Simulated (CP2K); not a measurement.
# [WNF5]3− (SMILES [N]#[W-3]([F])([F])([F])([F])[F]): a chain of runs

We compute a geometry optimisation (PM6), then a structure relaxation (PM6), then a geometry optimisation (PM6), then a geometry optimisation (PM6), then a structure relaxation (PM6), then a geometry optimisation (PM6) of [WNF5]3−. 

The calculation is run with CP2K 2026.2.

8 further runs of the same task are left out: 8 set aside as unsound or not needed.

## 1. The structure to begin with

The species is [WNF5]3− (7 atoms), meant as a doublet with charge -3. As SMILES, `[N]#[W-3]([F])([F])([F])([F])[F]`. One bond was lengthened or shortened from a relaxed shape. The run starts from this shape.

Bond lengths: W1–N2 1.771 Å, W1–F3 2.302 Å, W1–F4 2.289 Å, W1–F5 2.289 Å, W1–F6 2.288 Å, W1–F7 2.289 Å. Some angles: N2–W1–F3 179.9°, N2–W1–F4 99.0°, N2–W1–F5 99.1°, N2–W1–F6 99.0°, N2–W1–F7 99.0°, F3–W1–F4 81.0°, F3–W1–F5 81.0°, F3–W1–F6 81.0°, F3–W1–F7 81.0°, F4–W1–F5 162.0°.

## 2. A structure relaxation at PM6 (held atoms (3, 1), held value 2.3022 angstrom, restraint k 0.5 a.u.) (run 1)

calc.inp

```
&GLOBAL
 PROJECT_NAME calc
 RUN_TYPE GEO_OPT
 PRINT_LEVEL LOW
&END GLOBAL

&FORCE_EVAL
 METHOD QUICKSTEP
 &DFT
  CHARGE -3
  MULTIPLICITY 2
  SPIN_POLARIZED T
  # Quickstep
  &QS
   METHOD PM6
   EPS_DEFAULT 1.0E-10
   &SE
    &COULOMB
     CUTOFF [angstrom] 50
     RC_RANGE [angstrom] 0
    &END COULOMB
    &EXCHANGE
     CUTOFF [angstrom] 50
     RC_RANGE [angstrom] 0
    &END EXCHANGE
   &END SE
  &END QS
  # isolated system
  &POISSON
   PERIODIC NONE
   POISSON_SOLVER ANALYTIC
  &END POISSON
  &SCF
   SCF_GUESS ATOMIC
   EPS_SCF 1.0E-07
   MAX_SCF 150
   ADDED_MOS 2
   &DIAGONALIZATION
    ALGORITHM STANDARD
   &END DIAGONALIZATION
   &MIXING
    METHOD DIRECT_P_MIXING
    ALPHA 0.4
   &END MIXING
   &SMEAR ON
    METHOD FERMI_DIRAC
    ELECTRONIC_TEMPERATURE [K] 300
   &END SMEAR
  &END SCF
  &PRINT
   &MOMENTS
    PERIODIC F
    REFERENCE COM
    MAX_MOMENT 1
   &END MOMENTS
   &MULLIKEN OFF
   &END MULLIKEN
   &HIRSHFELD OFF
   &END HIRSHFELD
  &END PRINT
 &END DFT
 # atoms, cell and kinds
 &SUBSYS
  &CELL
   ABC [angstrom] 12.5 12.5 12.1
   PERIODIC NONE
  &END CELL
  &COORD
   W      6.246680     6.248980     6.315802
   N      6.231560     6.239580     8.086272
   F      6.268181     6.259771     4.013728
   F      8.511000     6.257080     5.978862
   F      3.989000     6.245920     5.935662
   F      6.242700     8.510230     5.967962
   F      6.256670     3.989770     5.945292
  &END COORD
  &COLVAR
   &DISTANCE
    ATOMS 3 1
   &END DISTANCE
  &END COLVAR
 &END SUBSYS
&END FORCE_EVAL

&MOTION
 &GEO_OPT
  OPTIMIZER LBFGS
  MAX_ITER 100
  MAX_FORCE 0.001
  RMS_FORCE 6.7E-04
 &END GEO_OPT
 &CONSTRAINT
  &COLLECTIVE
   COLVAR 1
   INTERMOLECULAR T
   TARGET [angstrom] 2.3022
   &RESTRAINT
    K 0.5
   &END RESTRAINT
  &END COLLECTIVE
 &END CONSTRAINT
 &PRINT
  &TRAJECTORY
   &EACH
    GEO_OPT 1
   &END EACH
  &END TRAJECTORY
  &FORCES ON
   &EACH
    GEO_OPT 1
   &END EACH
  &END FORCES
  &RESTART OFF
  &END RESTART
  &RESTART_HISTORY OFF
  &END RESTART_HISTORY
 &END PRINT
&END MOTION
```

Started as:

```
$ OMP_NUM_THREADS=1 cp2k.psmp -i calc.inp > calc.out 2>&1
```

The log of the run:

```text
CP2K| version string:                                       CP2K version 2026.2
 CP2K| Input file name                                                  calc.inp

[... 135 lines left out ...]
  *** SCF run converged in    27 steps ***
[... 13 lines left out ...]
 SE_DIPOLE| Dipole type                                             non-periodic
[... 52 lines left out ...]
  *** SCF run converged in    22 steps ***
[... 13 lines left out ...]
 SE_DIPOLE| Dipole type                                             non-periodic
[... 55 lines left out ...]
  Electronic entropic energy:                                  -0.00000000000002
[... 11 lines left out ...]
 *  \___/     SCF run NOT converged. To continue the calculation regardless,   *
 *    |             please set the keyword IGNORE_CONVERGENCE_FAILURE.         *
[... 3 lines left out ...]
 *******************************************************************************

 ===== Routine Calling Stack =====

            8 scf_env_do_scf
            7 qs_energies
            6 qs_forces
            5 cp_eval_at
            4 cp_opt_gopt_step
            3 geoopt_lbfgs
            2 cp_geo_opt
            1 CP2K

Program received signal SIGABRT: Process abort signal.

Backtrace for this error:
#0  0x50ebbb32f957 in ???
#1  0x50ebdbbe4cac in __pthread_kill_implementation
#2  0x50ebdbb8bfb7 in raise
#3  0x50ebdbb75d37 in abort
#4  0x50ebbba02d83 in ???
#5  0x50ebbba04297 in ???
#6  0x50ebbc8d99ab in ???
#7  0x50ebbc8e3c7b in ???
#8  0x50ebbc75555b in ???
#9  0x50ebbb5e4d13 in ???
#10  0x50ebbb3da0cf in ???
#11  0x50ebbceaf98b in ???
#12  0x50ebbce9c777 in ???
#13  0x50ebbceaabc3 in ???
#14  0x50ebbce9b537 in ???
#15  0x50ebbceaed83 in ???
#16  0x50ebbbcb6f57 in ???
#17  0x50ebbbcb9d0b in ???
#18  0x50ebbb3d0db3 in ???
#19  0x50ebbb3cef13 in ???
#20  0x50ebdbb76573 in __libc_start_call_main
#21  0x50ebdbb76657 in __libc_start_main_impl
#22  0x50ebbb3cf06f in ???
#23  0xffffffffffffffff in ???
```

Wall time 1.2 s (1 thread of Arm Neoverse N1, shared host); peak memory 0.14 GiB.

The iterations ended before the threshold was met.

## 3. A structure relaxation at PM6 (held atoms (3, 1), held value 2.4301 angstrom, restraint k 0.5 a.u.) (run 2)

molecule.inp

```
&GLOBAL
  PROJECT molecule
  RUN_TYPE GEO_OPT
  PRINT_LEVEL LOW
&END GLOBAL

&FORCE_EVAL
  METHOD QUICKSTEP
  &DFT
    CHARGE -3
    MULTIPLICITY 2
    SPIN_POLARIZED T
    &QS
      METHOD PM6
      EPS_DEFAULT 1.0E-10
      &SE
        &COULOMB
          CUTOFF [angstrom] 50
          RC_RANGE [angstrom] 0
        &END COULOMB
        &EXCHANGE
          CUTOFF [angstrom] 50
          RC_RANGE [angstrom] 0
        &END EXCHANGE
      &END SE
    &END QS
    &POISSON
      PERIODIC NONE
      POISSON_SOLVER ANALYTIC
    &END POISSON
    &SCF
      SCF_GUESS ATOMIC
      EPS_SCF 1.0E-07
      MAX_SCF 150
      ADDED_MOS 2
      &DIAGONALIZATION
        ALGORITHM STANDARD
      &END DIAGONALIZATION
      &MIXING
        METHOD DIRECT_P_MIXING
        ALPHA 0.4
      &END MIXING
      &SMEAR ON
        METHOD FERMI_DIRAC
        ELECTRONIC_TEMPERATURE [K] 300
      &END SMEAR
    &END SCF
    &PRINT
      &MOMENTS
        PERIODIC F
        REFERENCE COM
        MAX_MOMENT 1
      &END MOMENTS
      &MULLIKEN OFF
      &END MULLIKEN
      &HIRSHFELD OFF
      &END HIRSHFELD
    &END PRINT
  &END DFT
  &SUBSYS
    &CELL
      ABC [angstrom] 12.5 12.5 12.2
      PERIODIC NONE
    &END CELL
    &COORD
      W      6.246680     6.248980     6.429748
      N      6.231560     6.239580     8.200218
      F      6.269375     6.260370     3.999781
      F      8.511000     6.257080     6.092808
      F      3.989000     6.245920     6.049608
      F      6.242700     8.510230     6.081908
      F      6.256670     3.989770     6.059238
    &END COORD
    &COLVAR
      &DISTANCE
        ATOMS 3 1
      &END DISTANCE
    &END COLVAR
  &END SUBSYS
&END FORCE_EVAL

&MOTION
  &GEO_OPT
    OPTIMIZER LBFGS
    MAX_ITER 100
    MAX_FORCE 0.001
    RMS_FORCE 6.7E-04
  &END GEO_OPT
  &CONSTRAINT
    &COLLECTIVE
      COLVAR 1
      INTERMOLECULAR T
      TARGET [angstrom] 2.4301
      &RESTRAINT
        K 0.5
      &END RESTRAINT
    &END COLLECTIVE
  &END CONSTRAINT
  &PRINT
    &TRAJECTORY
      &EACH
        GEO_OPT 1
      &END EACH
    &END TRAJECTORY
    &FORCES ON
      &EACH
        GEO_OPT 1
      &END EACH
    &END FORCES
    &RESTART OFF
    &END RESTART
    &RESTART_HISTORY OFF
    &END RESTART_HISTORY
  &END PRINT
&END MOTION
```

Started as:

```
$ OMP_NUM_THREADS=1 cp2k.psmp molecule.inp > molecule.out
```

The log of the run:

```text
CP2K| version string:                                       CP2K version 2026.2
 CP2K| Input file name                                              molecule.inp

[... 136 lines left out ...]
  *** SCF run converged in    28 steps ***
[... 13 lines left out ...]
 SE_DIPOLE| Dipole type                                             non-periodic
[... 60 lines left out ...]
  *** SCF run converged in    30 steps ***
[... 13 lines left out ...]
 SE_DIPOLE| Dipole type                                             non-periodic
[... 55 lines left out ...]
  Electronic entropic energy:                                  -0.00000000000002
[... 11 lines left out ...]
 *  \___/     SCF run NOT converged. To continue the calculation regardless,   *
 *    |             please set the keyword IGNORE_CONVERGENCE_FAILURE.         *
[... 3 lines left out ...]
 *******************************************************************************

 ===== Routine Calling Stack =====

            8 scf_env_do_scf
            7 qs_energies
            6 qs_forces
            5 cp_eval_at
            4 cp_opt_gopt_step
            3 geoopt_lbfgs
            2 cp_geo_opt
            1 CP2K

Program received signal SIGABRT: Process abort signal.

Backtrace for this error:
#0  0x4e591018f957 in ???
#1  0x4e5930a44cac in __pthread_kill_implementation
#2  0x4e59309ebfb7 in raise
#3  0x4e59309d5d37 in abort
#4  0x4e5910862d83 in ???
#5  0x4e5910864297 in ???
#6  0x4e59117399ab in ???
#7  0x4e5911743c7b in ???
#8  0x4e59115b555b in ???
#9  0x4e5910444d13 in ???
#10  0x4e591023a0cf in ???
#11  0x4e5911d0f98b in ???
#12  0x4e5911cfc777 in ???
#13  0x4e5911d0abc3 in ???
#14  0x4e5911cfb537 in ???
#15  0x4e5911d0ed83 in ???
#16  0x4e5910b16f57 in ???
#17  0x4e5910b19d0b in ???
#18  0x4e5910230db3 in ???
#19  0x4e591022ef13 in ???
#20  0x4e59309d6573 in __libc_start_call_main
#21  0x4e59309d6657 in __libc_start_main_impl
#22  0x4e591022f06f in ???
#23  0xffffffffffffffff in ???
```

Wall time 1.2 s (1 thread of Arm Neoverse N1, shared host); peak memory 0.14 GiB.

No converged result was reached.

## 4. A structure relaxation at PM6 (held atoms (3, 1), held value 2.558 angstrom, restraint k 0.5 a.u.) (run 3)

run.inp

```
&FORCE_EVAL
  METHOD QUICKSTEP
  &DFT
    CHARGE -3
    MULTIPLICITY 2
    UKS T
    &QS
      METHOD PM6
      EPS_DEFAULT 1.0E-10
      &SE
        &COULOMB
          CUTOFF [angstrom] 50
          RC_RANGE [angstrom] 0
        &END COULOMB
        &EXCHANGE
          CUTOFF [angstrom] 50
          RC_RANGE [angstrom] 0
        &END EXCHANGE
      &END SE
    &END QS
    &POISSON
      PERIODIC NONE
      POISSON_SOLVER ANALYTIC
    &END POISSON
    # self-consistent field
    &SCF
      SCF_GUESS ATOMIC
      EPS_SCF 1.0E-07
      MAX_SCF 150
      ADDED_MOS 2
      &DIAGONALIZATION
        ALGORITHM STANDARD
      &END DIAGONALIZATION
      &MIXING
        METHOD DIRECT_P_MIXING
        ALPHA 0.4
      &END MIXING
      &SMEAR ON
        METHOD FERMI_DIRAC
        ELECTRONIC_TEMPERATURE [K] 300
      &END SMEAR
    &END SCF
    &PRINT
      &MOMENTS
        PERIODIC F
        REFERENCE COM
        MAX_MOMENT 1
      &END MOMENTS
      &MULLIKEN OFF
      &END MULLIKEN
      &HIRSHFELD OFF
      &END HIRSHFELD
    &END PRINT
  &END DFT
  &SUBSYS
    # vacuum box
    &CELL
      ABC [angstrom] 12.5 12.5 12.3
      PERIODIC NONE
    &END CELL
    &COORD
      W      6.246680     6.248980     6.543695
      N      6.231560     6.239580     8.314165
      F      6.270570     6.260970     3.985835
      F      8.511000     6.257080     6.206755
      F      3.989000     6.245920     6.163555
      F      6.242700     8.510230     6.195855
      F      6.256670     3.989770     6.173185
    &END COORD
    &COLVAR
      &DISTANCE
        ATOMS 3 1
      &END DISTANCE
    &END COLVAR
  &END SUBSYS
&END FORCE_EVAL

&MOTION
  &GEO_OPT
    OPTIMIZER LBFGS
    MAX_ITER 100
    MAX_FORCE 0.001
    RMS_FORCE 6.7E-04
  &END GEO_OPT
  &CONSTRAINT
    &COLLECTIVE
      COLVAR 1
      INTERMOLECULAR T
      TARGET [angstrom] 2.5580
      &RESTRAINT
        K 0.5
      &END RESTRAINT
    &END COLLECTIVE
  &END CONSTRAINT
  # extra output
  &PRINT
    &TRAJECTORY
      &EACH
        GEO_OPT 1
      &END EACH
    &END TRAJECTORY
    &FORCES ON
      &EACH
        GEO_OPT 1
      &END EACH
    &END FORCES
    &RESTART OFF
    &END RESTART
    &RESTART_HISTORY OFF
    &END RESTART_HISTORY
  &END PRINT
&END MOTION

&GLOBAL
  PROJECT run
  RUN_TYPE GEO_OPT
  PRINT_LEVEL LOW
&END GLOBAL
```

Started as:

```
$ OMP_NUM_THREADS=1 cp2k.psmp -i run.inp -o run.out
```

The log of the run:

```text
CP2K| version string:                                       CP2K version 2026.2
 CP2K| Input file name                                                   run.inp

[... 139 lines left out ...]
  *** SCF run converged in    31 steps ***
[... 13 lines left out ...]
 SE_DIPOLE| Dipole type                                             non-periodic
[... 52 lines left out ...]
  *** SCF run converged in    22 steps ***
[... 13 lines left out ...]
 SE_DIPOLE| Dipole type                                             non-periodic
[... 55 lines left out ...]
  Electronic entropic energy:                                  -0.00000000000002
[... 11 lines left out ...]
 *  \___/     SCF run NOT converged. To continue the calculation regardless,   *
 *    |             please set the keyword IGNORE_CONVERGENCE_FAILURE.         *
[... 3 lines left out ...]
 *******************************************************************************

 ===== Routine Calling Stack =====

            8 scf_env_do_scf
            7 qs_energies
            6 qs_forces
            5 cp_eval_at
            4 cp_opt_gopt_step
            3 geoopt_lbfgs
            2 cp_geo_opt
            1 CP2K

Program received signal SIGABRT: Process abort signal.

Backtrace for this error:
#0  0x498fcb5bf957 in ???
#1  0x498febe74cac in __pthread_kill_implementation
#2  0x498febe1bfb7 in raise
#3  0x498febe05d37 in abort
#4  0x498fcbc92d83 in ???
#5  0x498fcbc94297 in ???
#6  0x498fccb699ab in ???
#7  0x498fccb73c7b in ???
#8  0x498fcc9e555b in ???
#9  0x498fcb874d13 in ???
#10  0x498fcb66a0cf in ???
#11  0x498fcd13f98b in ???
#12  0x498fcd12c777 in ???
#13  0x498fcd13abc3 in ???
#14  0x498fcd12b537 in ???
#15  0x498fcd13ed83 in ???
#16  0x498fcbf46f57 in ???
#17  0x498fcbf49d0b in ???
#18  0x498fcb660db3 in ???
#19  0x498fcb65ef13 in ???
#20  0x498febe06573 in __libc_start_call_main
#21  0x498febe06657 in __libc_start_main_impl
#22  0x498fcb65f06f in ???
#23  0xffffffffffffffff in ???
```

Run time: 1.2 s. Hardware: 1 thread of Arm Neoverse N1, shared host; peak memory 0.14 GiB.

The run stopped without converging.

## 5. A geometry optimisation at PM6 (held atoms (3, 1), held value 2.6859 angstrom, restraint k 0.5 a.u.) (run 4)

mol.inp

```
&GLOBAL
  PROJECT_NAME mol
  RUN_TYPE GEO_OPT
  PRINT_LEVEL LOW
&END GLOBAL
&FORCE_EVAL
  METHOD QUICKSTEP
  &DFT
    CHARGE -3
    MULTIPLICITY 2
    SPIN_POLARIZED T
    &QS
      METHOD PM6
      EPS_DEFAULT 1.0E-10
      &SE
        &COULOMB
          CUTOFF [angstrom] 50
          RC_RANGE [angstrom] 0
        &END COULOMB
        &EXCHANGE
          CUTOFF [angstrom] 50
          RC_RANGE [angstrom] 0
        &END EXCHANGE
      &END SE
    &END QS
    ! no periodic images
    &POISSON
      PERIODIC NONE
      POISSON_SOLVER ANALYTIC
    &END POISSON
    ! SCF settings
    &SCF
      SCF_GUESS ATOMIC
      EPS_SCF 1.0E-07
      MAX_SCF 150
      ADDED_MOS 2
      &DIAGONALIZATION
        ALGORITHM STANDARD
      &END DIAGONALIZATION
      &MIXING
        METHOD DIRECT_P_MIXING
        ALPHA 0.4
      &END MIXING
      &SMEAR ON
        METHOD FERMI_DIRAC
        ELECTRONIC_TEMPERATURE [K] 300
      &END SMEAR
    &END SCF
    ! extra output
    &PRINT
      &MOMENTS
        PERIODIC F
        REFERENCE COM
        MAX_MOMENT 1
      &END MOMENTS
      &MULLIKEN OFF
      &END MULLIKEN
      &HIRSHFELD OFF
      &END HIRSHFELD
    &END PRINT
  &END DFT
  &SUBSYS
    &CELL
      ABC [angstrom] 12.5 12.5 12.5
      PERIODIC NONE
    &END CELL
    &COORD
      W      6.246680     6.248980     6.707642
      N      6.231560     6.239580     8.478112
      F      6.271764     6.261569     4.021888
      F      8.511000     6.257080     6.370702
      F      3.989000     6.245920     6.327502
      F      6.242700     8.510230     6.359802
      F      6.256670     3.989770     6.337132
    &END COORD
    &COLVAR
      &DISTANCE
        ATOMS 3 1
      &END DISTANCE
    &END COLVAR
  &END SUBSYS
&END FORCE_EVAL
! ionic moves
&MOTION
  &GEO_OPT
    OPTIMIZER LBFGS
    MAX_ITER 100
    MAX_FORCE 0.001
    RMS_FORCE 6.7E-04
  &END GEO_OPT
  &CONSTRAINT
    &COLLECTIVE
      COLVAR 1
      INTERMOLECULAR T
      TARGET [angstrom] 2.6859
      &RESTRAINT
        K 0.5
      &END RESTRAINT
    &END COLLECTIVE
  &END CONSTRAINT
  ! extra output
  &PRINT
    &TRAJECTORY
      &EACH
        GEO_OPT 1
      &END EACH
    &END TRAJECTORY
    &FORCES ON
      &EACH
        GEO_OPT 1
      &END EACH
    &END FORCES
    &RESTART OFF
    &END RESTART
    &RESTART_HISTORY OFF
    &END RESTART_HISTORY
  &END PRINT
&END MOTION
```

Started as:

```
$ OMP_NUM_THREADS=1 cp2k.psmp mol.inp > mol.out
```

The log of the run:

```text
CP2K| version string:                                       CP2K version 2026.2
[...]
 GLOBAL| Method name                                                        CP2K
[...]
 GLOBAL| Run type                                                        GEO_OPT
[...]
                             - Atoms:                                          7
[...]
                             - Spherical basis functions:                     33
[...]
 Number of electrons:                                                         25
[...]
     1 P_Mix/Diag. 0.40E+00    0.0     0.44968517       -94.7200115607 -9.47E+01
[...]
  *** SCF run converged in    31 steps ***
[...]
 ENERGY| Total FORCE_EVAL ( QS ) energy [hartree]            -98.946209859198305
[...]
 OPT| Step number                                                              1
[...]
 OPT| Total energy [hartree]                                      -99.0313258629
[...]
 OPT| Step number                                                             10
[...]
 OPT| Total energy [hartree]                                      -99.0771182925
[...]
 OPT| Step number                                                             11
[...]
 OPT| Total energy [hartree]                                      -99.0771184307
[...]
 ***                    GEOMETRY OPTIMIZATION COMPLETED                      ***
[...]
    39 DIIS/Diag.  0.76E-07    0.0     0.00000010       -99.0776882351 -1.28E-13
  *** SCF run converged in    39 steps ***
  Core-core repulsion energy [eV]:                           4162.87367714805987
  Core Hamiltonian energy [eV]:                             -4748.97943941193626
  Two-electron integral energy [eV]:                        -4219.87048784127182
  Electronic energy [eV]:                                   -6858.91468333257217
  Electronic entropic energy:                                  -0.00000000000003
  Fermi energy:                                                 0.55330552557626
  Total energy [eV]:                                        -2696.04100618451275
  Atomic reference energy [eV]:                              2702.63595430267242
  Heat of formation [kcal/mol]:                               152.08312857723038
[...]
 SE_DIPOLE| Moment [Debye]          0.05001595       0.02860399      -5.56577182
 SE_DIPOLE| Derivative [a.u.]       0.00000000       0.00000000       0.00000000
 ENERGY| Total FORCE_EVAL ( QS ) energy [hartree]            -99.077118430728035
[...]
```

Wall time 3.3 s (1 thread of Arm Neoverse N1, shared host); peak memory 0.14 GiB.

The path in brief:

```tsv
step	energy from the first frame kept (eV)
1	0.0000
2	-0.3629
3	-0.9042
4	-1.1888
5	-1.2105
6	-1.2145
7	-1.2324
8	-1.2450
9	-1.2456
10	-1.2461
11	-1.2461
12	-1.2461
```

After the run. Bond lengths: W1–N2 1.842 Å, W1–F4 1.990 Å, W1–F5 1.990 Å, W1–F6 1.990 Å, W1–F7 1.990 Å. Angles: N2–W1–F4 99.7°, N2–W1–F5 99.7°, N2–W1–F6 99.7°, N2–W1–F7 99.7°, F4–W1–F5 160.6°, F4–W1–F6 88.4°, F4–W1–F7 88.4°, F5–W1–F6 88.3°, F5–W1–F7 88.4°, F6–W1–F7 160.5°.

(Continued in part 2 of 2.)
